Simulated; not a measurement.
# A bilayer of two HfS₂ sheets of the 1T type: two sheets slid over each other, part 2 of 4

Aim: map the energy of a bilayer of two HfS₂ sheets of the 1T type (6 atoms in the cell) over two coordinates, and find its wells, ridges and stiffness.

DFT PBE+D3(BJ), scalar-relativistic, plane waves, PAW. The steps go on from the part before.

## 6. Point (0/6, 2/6) of the map's two axes

Input file input.yaml:

```yaml
crystal:
  lattice:
    - [3.6183552003, 0.0, 0.0]
    - [-1.8091776001, 3.1335875233, 0.0]
    - [0.0, 0.0, 23.321828234]
  atoms:
    - { symbol: Hf, position: [0.0, 0.0, 0.2553597856] }
    - { symbol: S, position: [0.3333333333, 0.6666666667, 0.3177672883] }
    - { symbol: S, position: [0.6666666667, 0.3333333333, 0.1929522829] }
    - { symbol: Hf, position: [-0.3333333333, 0.6666666667, 0.5319639203] }
    - { symbol: S, position: [0.0, 1.3333333333, 0.594371423] }
    - { symbol: S, position: [0.3333333333, 1.0, 0.4695564176] }
basis:
  ecutwfc: 420
kpoints:
  mp_grid: { grid: [9, 9, 1] }
hamiltonian:
  xc: pbe
  dispersion: d3bj
scf:
  occupations: { method: gaussian, width: 0.05 }
output:
  forces: true
  eigenvalues: true
efield:
  axis: 3
  dipole_correction: true
  ramp_width: 0.04
```

The run is started by

```bash
$ dft run input.yaml --threads 1 --pin off --max-ram 3072MiB --backend cpu --events-out ev --progress --plain --runs-dir out
```

Output:

```text
[... 33 lines left out ...]
SCF 1 converged in 8 iterations: F = -35061.967082 eV  dr2 = 1.16e-8
SCF converged after 8 iterations
Free energy (F): -35061.967082 eV
Harris-Foulkes:  -35061.967082 eV  (|F-HF|=8.77e-9)
Internal energy: -35061.967082 eV  (E = F + TS)
E sigma→0 (E₀):  -35061.967082 eV
Fermi energy:    1.986000 eV
Dipole field:    D = -0.000002 V/Å  (p = -0.000003 e·Å, saw-weighted, corrected)
Work function:   Φ+ = 5.7585 eV   Φ− = 5.7585 eV
Levels:          The Fermi level and band energies are counted from a zero that moves with the ramp; work functions are not
--- Per-component energies (eV) ---
  E_band       = -990.860149
  E_kinetic    = 1268.299159
  E_local      = -62194.517277  (includes V_loc(G=0)·N_el)
  E_nonlocal   = -2373.720167
  E_hartree    = 30179.990201
  E_xc         = -987.970204
  E_vxc        = -881.217867  (∫ρ·V_xc dr)
  E_paw        = -16254.820282  (= ΣΔE_a)
  E_vpaw       = 2830.327703  (= ΣTr[D̂ρ^β])
  E_aug_tail   = 0.000004  (compensation charges beyond the density's cutoff)
  E_efield     = 0.000000  (sawtooth field / dipole correction)
  E_vefield    = 0.000000  (∫n·V_field dr)
  E_ewald      = 15302.345532
  E_disp       = -1.574048  (pairwise vdW)
  E_smearing   = -0.000000  (= −TS)
  E_closure    = 0.000000  (closes the sum)
  Σ components = -35061.967082   (vs F -35061.967082, Δ=0.00e0)
--- Forces (eV/Å), atoms counted from 1 ---
  atom   1  Hf    -0.00048501     0.00004743     0.04251536
  atom   2  S      0.00385660    -0.01096917     0.03847263
  atom   3  S      0.00118424    -0.00284467     0.00847738
  atom   4  Hf     0.00048481    -0.00004710    -0.04251875
  atom   5  S     -0.00118413     0.00284475    -0.00847403
  atom   6  S     -0.00385633     0.01096861    -0.03847120
  max |Σ_I F_I| component: 1.38e-6 eV/Å
--- Band table (eV; the first three rows and the last of 41) ---
  k-point 0: bands = ["-60.5171", "-60.5171", "-29.2004", "-29.2004", "-29.0889", "-29.0889", "-29.0882", "-29.0882", "-11.5053", "-11.4602", "-10.6761", "-10.6601", "-10.4761", "-10.4761", "-10.4557", "-10.4557", "-10.4556", "-10.4556", "-10.4474", "-10.4474", "-10.4472", "-10.4472", "-10.4358", "-10.4358", "-9.9073", "-9.8444", "-2.8925", "-2.5806", "-1.2200", "-1.2199", "-1.2130", "-1.2129", "0.2061", "0.7844", "1.3889", "1.3889", "1.4116", "1.4123", "3.4589", "3.4591", "3.4626", "3.4628", "4.0963", "4.2721", "6.7290", "7.0482"]
  k-point 1: bands = ["-60.5163", "-60.5163", "-29.1958", "-29.1958", "-29.1120", "-29.1120", "-29.0942", "-29.0942", "-11.3701", "-11.3254", "-10.6626", "-10.6477", "-10.4748", "-10.4748", "-10.4540", "-10.4540", "-10.4499", "-10.4498", "-10.4477", "-10.4477", "-10.4467", "-10.4464", "-10.4386", "-10.4386", "-9.9246", "-9.8660", "-2.7314", "-2.4306", "-1.5451", "-1.4706", "-1.1467", "-1.1415", "0.5071", "0.5519", "0.5957", "0.9935", "1.0691", "1.0811", "3.4451", "3.4601", "3.8734", "3.8801", "4.3485", "4.5743", "6.4346", "6.5635"]
  k-point 2: bands = ["-60.5143", "-60.5143", "-29.1848", "-29.1847", "-29.1710", "-29.1710", "-29.1077", "-29.1077", "-11.0278", "-10.9874", "-10.6245", "-10.6127", "-10.4716", "-10.4716", "-10.4528", "-10.4528", "-10.4502", "-10.4502", "-10.4492", "-10.4492", "-10.4445", "-10.4445", "-10.4100", "-10.4061", "-9.9672", "-9.9198", "-2.3651", "-2.1644", "-1.9253", "-1.7750", "-1.0061", "-0.9979", "-0.7985", "-0.7418", "0.5794", "0.5948", "0.7729", "1.0107", "3.1029", "3.1624", "4.5818", "4.5923", "4.8375", "5.0824", "6.2480", "6.5336"]
  k-point 40: bands = ["-60.5109", "-60.5109", "-29.2607", "-29.2607", "-29.1639", "-29.1639", "-29.1419", "-29.1419", "-10.6254", "-10.6134", "-10.5342", "-10.5244", "-10.4660", "-10.4660", "-10.4593", "-10.4593", "-10.4572", "-10.4572", "-10.4493", "-10.4493", "-10.4414", "-10.4414", "-10.2429", "-10.2121", "-9.8862", "-9.8475", "-2.9098", "-2.8819", "-1.9358", "-1.8367", "-1.1231", "-1.0144", "-0.9815", "-0.7901", "-0.2083", "-0.1770", "0.1811", "0.3684", "3.1484", "3.2054", "4.9522", "5.0624", "5.6559", "5.6577", "6.8814", "6.9627"]
```

Wall time 52 s (1 thread of Arm Neoverse V1, shared host); peak memory 0.63 GiB.

Read from this run: gap on the mesh 1.15 eV; ionisation potential 6.33 eV; electron affinity 5.18 eV.

## 7. The run at (2/6, 4/6) of the map's two axes

Changes to input.yaml since step 6:

```diff
@@ -9,5 +9,5 @@
     - { symbol: S, position: [0.6666666667, 0.3333333333, 0.1929522829] }
-    - { symbol: Hf, position: [-0.3333333333, 0.6666666667, 0.5319639203] }
-    - { symbol: S, position: [0.0, 1.3333333333, 0.594371423] }
-    - { symbol: S, position: [0.3333333333, 1.0, 0.4695564176] }
+    - { symbol: Hf, position: [0.0, 1.0, 0.5319639203] }
+    - { symbol: S, position: [0.3333333333, 1.6666666667, 0.594371423] }
+    - { symbol: S, position: [0.6666666667, 1.3333333333, 0.4695564176] }
 basis:
```

The run is started by

```bash
$ dft run input.yaml --threads 1 --pin off --max-ram 3072MiB --backend cpu --events-out ev --progress --plain --runs-dir out
```

Output, cut to the lines that bear on the results:

```text
Warning: RAYON_NUM_THREADS=1 ignored (pool sized by the plan → 1); use --threads N
[...]
Pseudopotentials: kind: paw
Pseudopotential: Hf, paw, valence charge 26, recommended cutoff 420 eV (normal), Hf.paw
Pseudopotential: S, paw, valence charge 6, recommended cutoff 420 eV (normal), S.paw
Functional definition: PBE
[...]
Crystal: 6 atoms, lattice volume = 264.433 Å³
[...]
--- Forces (eV/Å), atoms counted from 1 ---
  atom   1  Hf     0.00000000    -0.00000000     0.04695806
  atom   2  S     -0.00000000    -0.00000000     0.06645083
  atom   3  S      0.00000000     0.00000000     0.00800831
  atom   4  Hf    -0.00000000     0.00000000    -0.04695082
  atom   5  S     -0.00000000    -0.00000000    -0.00801383
  atom   6  S      0.00000000     0.00000000    -0.06645506
[...]
--- Band table (eV; the first three rows and the last of 12) ---
[...]
```

Run time: 17 s. Hardware: 1 thread of Arm Neoverse V1, shared host; peak memory 0.46 GiB.

This gives gap on the mesh 1.19 eV; ionisation potential 6.33 eV; electron affinity 5.14 eV.

## 8. Point (0/6, 1/6) of the map's two axes

Changes to input.yaml since step 7:

```diff
@@ -9,5 +9,5 @@
     - { symbol: S, position: [0.6666666667, 0.3333333333, 0.1929522829] }
-    - { symbol: Hf, position: [0.0, 1.0, 0.5319639203] }
-    - { symbol: S, position: [0.3333333333, 1.6666666667, 0.594371423] }
-    - { symbol: S, position: [0.6666666667, 1.3333333333, 0.4695564176] }
+    - { symbol: Hf, position: [-0.3333333333, 0.5, 0.5319639203] }
+    - { symbol: S, position: [0.0, 1.1666666667, 0.594371423] }
+    - { symbol: S, position: [0.3333333333, 0.8333333333, 0.4695564176] }
 basis:
```

The run is started by

```bash
$ dft run input.yaml --threads 1 --pin off --max-ram 3072MiB --backend cpu --events-out ev --progress --plain --runs-dir out
```

Output:

```text
[... 33 lines left out ...]
SCF 1 converged in 8 iterations: F = -35061.957674 eV  dr2 = 1.17e-8
SCF converged after 8 iterations
Free energy (F): -35061.957674 eV
Harris-Foulkes:  -35061.957674 eV  (|F-HF|=1.41e-8)
Internal energy: -35061.957674 eV  (E = F + TS)
E sigma→0 (E₀):  -35061.957674 eV
Fermi energy:    1.986930 eV
Dipole field:    D = 0.000000 V/Å  (p = 0.000000 e·Å, saw-weighted, corrected)
Work function:   Φ+ = 5.7609 eV   Φ− = 5.7609 eV
Levels:          The Fermi level and band energies are counted from a zero that moves with the ramp; work functions are not
--- Per-component energies (eV) ---
  E_band       = -990.780450
  E_kinetic    = 1268.360450
  E_local      = -62195.337157  (includes V_loc(G=0)·N_el)
  E_nonlocal   = -2373.714311
  E_hartree    = 30180.426065
  E_xc         = -987.997503
  E_vxc        = -881.256016  (∫ρ·V_xc dr)
  E_paw        = -16254.818249  (= ΣΔE_a)
  E_vpaw       = 2830.332128  (= ΣTr[D̂ρ^β])
  E_aug_tail   = 0.000004  (compensation charges beyond the density's cutoff)
  E_efield     = 0.000000  (sawtooth field / dipole correction)
  E_vefield    = 0.000000  (∫n·V_field dr)
  E_ewald      = 15302.696252
  E_disp       = -1.573224  (pairwise vdW)
  E_smearing   = -0.000000  (= −TS)
  E_closure    = 0.000000  (closes the sum)
  Σ components = -35061.957674   (vs F -35061.957674, Δ=0.00e0)
--- Forces (eV/Å), atoms counted from 1 ---
  atom   1  Hf    -0.00027868     0.00009731     0.03984906
  atom   2  S      0.00499820    -0.00999662     0.00766803
  atom   3  S      0.00142786    -0.00276462     0.00827772
  atom   4  Hf     0.00027833    -0.00009710    -0.03984880
  atom   5  S     -0.00142790     0.00276514    -0.00827700
  atom   6  S     -0.00499777     0.00999601    -0.00766949
  max |Σ_I F_I| component: 4.87e-7 eV/Å
--- Band table (eV; the first three rows and the last of 41) ---
  k-point 0: bands = ["-60.5148", "-60.5148", "-29.1983", "-29.1983", "-29.0866", "-29.0866", "-29.0859", "-29.0859", "-11.5088", "-11.4583", "-10.6757", "-10.6577", "-10.4738", "-10.4738", "-10.4534", "-10.4534", "-10.4534", "-10.4534", "-10.4451", "-10.4451", "-10.4449", "-10.4449", "-10.4335", "-10.4335", "-9.9109", "-9.8412", "-2.9118", "-2.5682", "-1.2220", "-1.2195", "-1.2126", "-1.2101", "0.1834", "0.8087", "1.3802", "1.3887", "1.4111", "1.4188", "3.4601", "3.4607", "3.4635", "3.4645", "4.0696", "4.3079", "6.7302", "7.0379"]
  k-point 1: bands = ["-60.5140", "-60.5140", "-29.1937", "-29.1937", "-29.1098", "-29.1098", "-29.0919", "-29.0919", "-11.3739", "-11.3232", "-10.6622", "-10.6452", "-10.4725", "-10.4725", "-10.4518", "-10.4518", "-10.4477", "-10.4475", "-10.4454", "-10.4454", "-10.4445", "-10.4442", "-10.4363", "-10.4363", "-9.9284", "-9.8625", "-2.7538", "-2.4156", "-1.5491", "-1.4660", "-1.1500", "-1.1374", "0.4917", "0.5446", "0.5874", "1.0254", "1.0604", "1.0897", "3.4473", "3.4598", "3.8720", "3.8838", "4.3295", "4.6058", "6.4072", "6.5860"]
  k-point 2: bands = ["-60.5120", "-60.5120", "-29.1826", "-29.1826", "-29.1688", "-29.1688", "-29.1054", "-29.1054", "-11.0328", "-10.9843", "-10.6241", "-10.6099", "-10.4693", "-10.4693", "-10.4505", "-10.4505", "-10.4480", "-10.4480", "-10.4469", "-10.4469", "-10.4422", "-10.4422", "-10.4083", "-10.4038", "-9.9718", "-9.9152", "-2.3965", "-2.1475", "-1.9221", "-1.7711", "-1.0103", "-0.9932", "-0.8075", "-0.7332", "0.5715", "0.6030", "0.7083", "1.0785", "3.1072", "3.1599", "4.5784", "4.5981", "4.8297", "5.1062", "6.2179", "6.5528"]
  k-point 40: bands = ["-60.5085", "-60.5085", "-29.2584", "-29.2584", "-29.1618", "-29.1618", "-29.1396", "-29.1396", "-10.6262", "-10.6108", "-10.5337", "-10.5218", "-10.4637", "-10.4637", "-10.4570", "-10.4570", "-10.4549", "-10.4549", "-10.4470", "-10.4470", "-10.4392", "-10.4392", "-10.2463", "-10.2088", "-9.8898", "-9.8433", "-2.9123", "-2.8817", "-1.9387", "-1.8389", "-1.1455", "-1.0076", "-0.9914", "-0.7758", "-0.2127", "-0.1720", "0.1477", "0.4099", "3.1296", "3.2288", "4.9593", "5.0605", "5.6546", "5.6636", "6.8965", "6.9398"]
```

Wall time 50 s (1 thread of Arm Neoverse V1, shared host); peak memory 0.63 GiB.

From the log: gap on the mesh 1.14 eV; ionisation potential 6.33 eV; electron affinity 5.19 eV.

## 9. The run at (0/6, 3/6) of the map's two axes

Changes to input.yaml since step 8:

```diff
@@ -9,5 +9,5 @@
     - { symbol: S, position: [0.6666666667, 0.3333333333, 0.1929522829] }
-    - { symbol: Hf, position: [-0.3333333333, 0.5, 0.5319639203] }
-    - { symbol: S, position: [0.0, 1.1666666667, 0.594371423] }
-    - { symbol: S, position: [0.3333333333, 0.8333333333, 0.4695564176] }
+    - { symbol: Hf, position: [-0.3333333333, 0.8333333333, 0.5319639203] }
+    - { symbol: S, position: [0.0, 1.5, 0.594371423] }
+    - { symbol: S, position: [0.3333333333, 1.1666666667, 0.4695564176] }
 basis:
```

The run is started by

```bash
$ dft run input.yaml --threads 1 --pin off --max-ram 3072MiB --backend cpu --events-out ev --progress --plain --runs-dir out
```

Output, cut to the lines that bear on the results:

```text
[...]
SCF converged after 8 iterations
Free energy (F): -35061.971802 eV
[...]
E sigma→0 (E₀):  -35061.971802 eV
Fermi energy:    1.999871 eV
Dipole field:    D = 0.000001 V/Å  (p = 0.000001 e·Å, saw-weighted, corrected)
Work function:   Φ+ = 5.7430 eV   Φ− = 5.7430 eV
Levels:          The Fermi level and band energies are counted from a zero that moves with the ramp; work functions are not
[...]
--- Forces (eV/Å), atoms counted from 1 ---
  atom   1  Hf    -0.00035389    -0.00020432     0.04402340
  atom   2  S     -0.00254578    -0.00146980     0.05333467
  atom   3  S     -0.00043540    -0.00025138     0.00861099
  atom   4  Hf     0.00035419     0.00020449    -0.04402209
  atom   5  S      0.00043531     0.00025133    -0.00861156
  atom   6  S      0.00254557     0.00146968    -0.05333559
[...]
--- Band table (eV; the first three rows and the last of 25) ---
[...]
```

Wall time 31 s (1 thread of Arm Neoverse V1, shared host); peak memory 0.53 GiB.

From the log: gap on the mesh 1.16 eV; ionisation potential 6.32 eV; electron affinity 5.16 eV.

## 10. Changed: chi_scale 0.3

Changes to input.yaml since step 9:

```diff
@@ -21,2 +21,3 @@
   occupations: { method: gaussian, width: 0.05 }
+  initial_density: { chi_scale: 0.3 }
 output:
```

The run is started by

```bash
$ dft run input.yaml --threads 1 --pin off --max-ram 3072MiB --backend cpu --events-out ev --progress --plain --runs-dir out
```

Output, cut to the lines that bear on the results:

```text
Warning: RAYON_NUM_THREADS=1 ignored (pool sized by the plan → 1); use --threads N
[...]
Pseudopotentials: kind: paw
Pseudopotential: Hf, paw, valence charge 26, recommended cutoff 420 eV (normal), Hf.paw
Pseudopotential: S, paw, valence charge 6, recommended cutoff 420 eV (normal), S.paw
Functional definition: PBE
[...]
Crystal: 6 atoms, lattice volume = 264.433 Å³
[...]
--- Forces (eV/Å), atoms counted from 1 ---
  atom   1  Hf    -0.00035046    -0.00020234     0.04365860
  atom   2  S     -0.00254707    -0.00147055     0.05337093
  atom   3  S     -0.00043586    -0.00025164     0.00860111
  atom   4  Hf     0.00034836     0.00020113    -0.04521500
  atom   5  S      0.00043634     0.00025192    -0.00847542
  atom   6  S      0.00254671     0.00147034    -0.05326070
[...]
--- Band table (eV; the first three rows and the last of 25) ---
[...]
```

Wall time 53 s (1 thread of Arm Neoverse V1, shared host); peak memory 0.52 GiB.

```tsv
run	ending	energy change	gap (eV)	force (eV/Å)	cycles	time
step 9	converged	0	1.16	0.05	8	31 s
variant	converged	0.0 meV/atom	1.16	0.05	12	53 s
```

With the changed start the energy agrees within 0.5 meV/atom. Cost: 12 SCF cycles against 8, 53 s against 31 s.

(Part 2 of 4 ends here.)
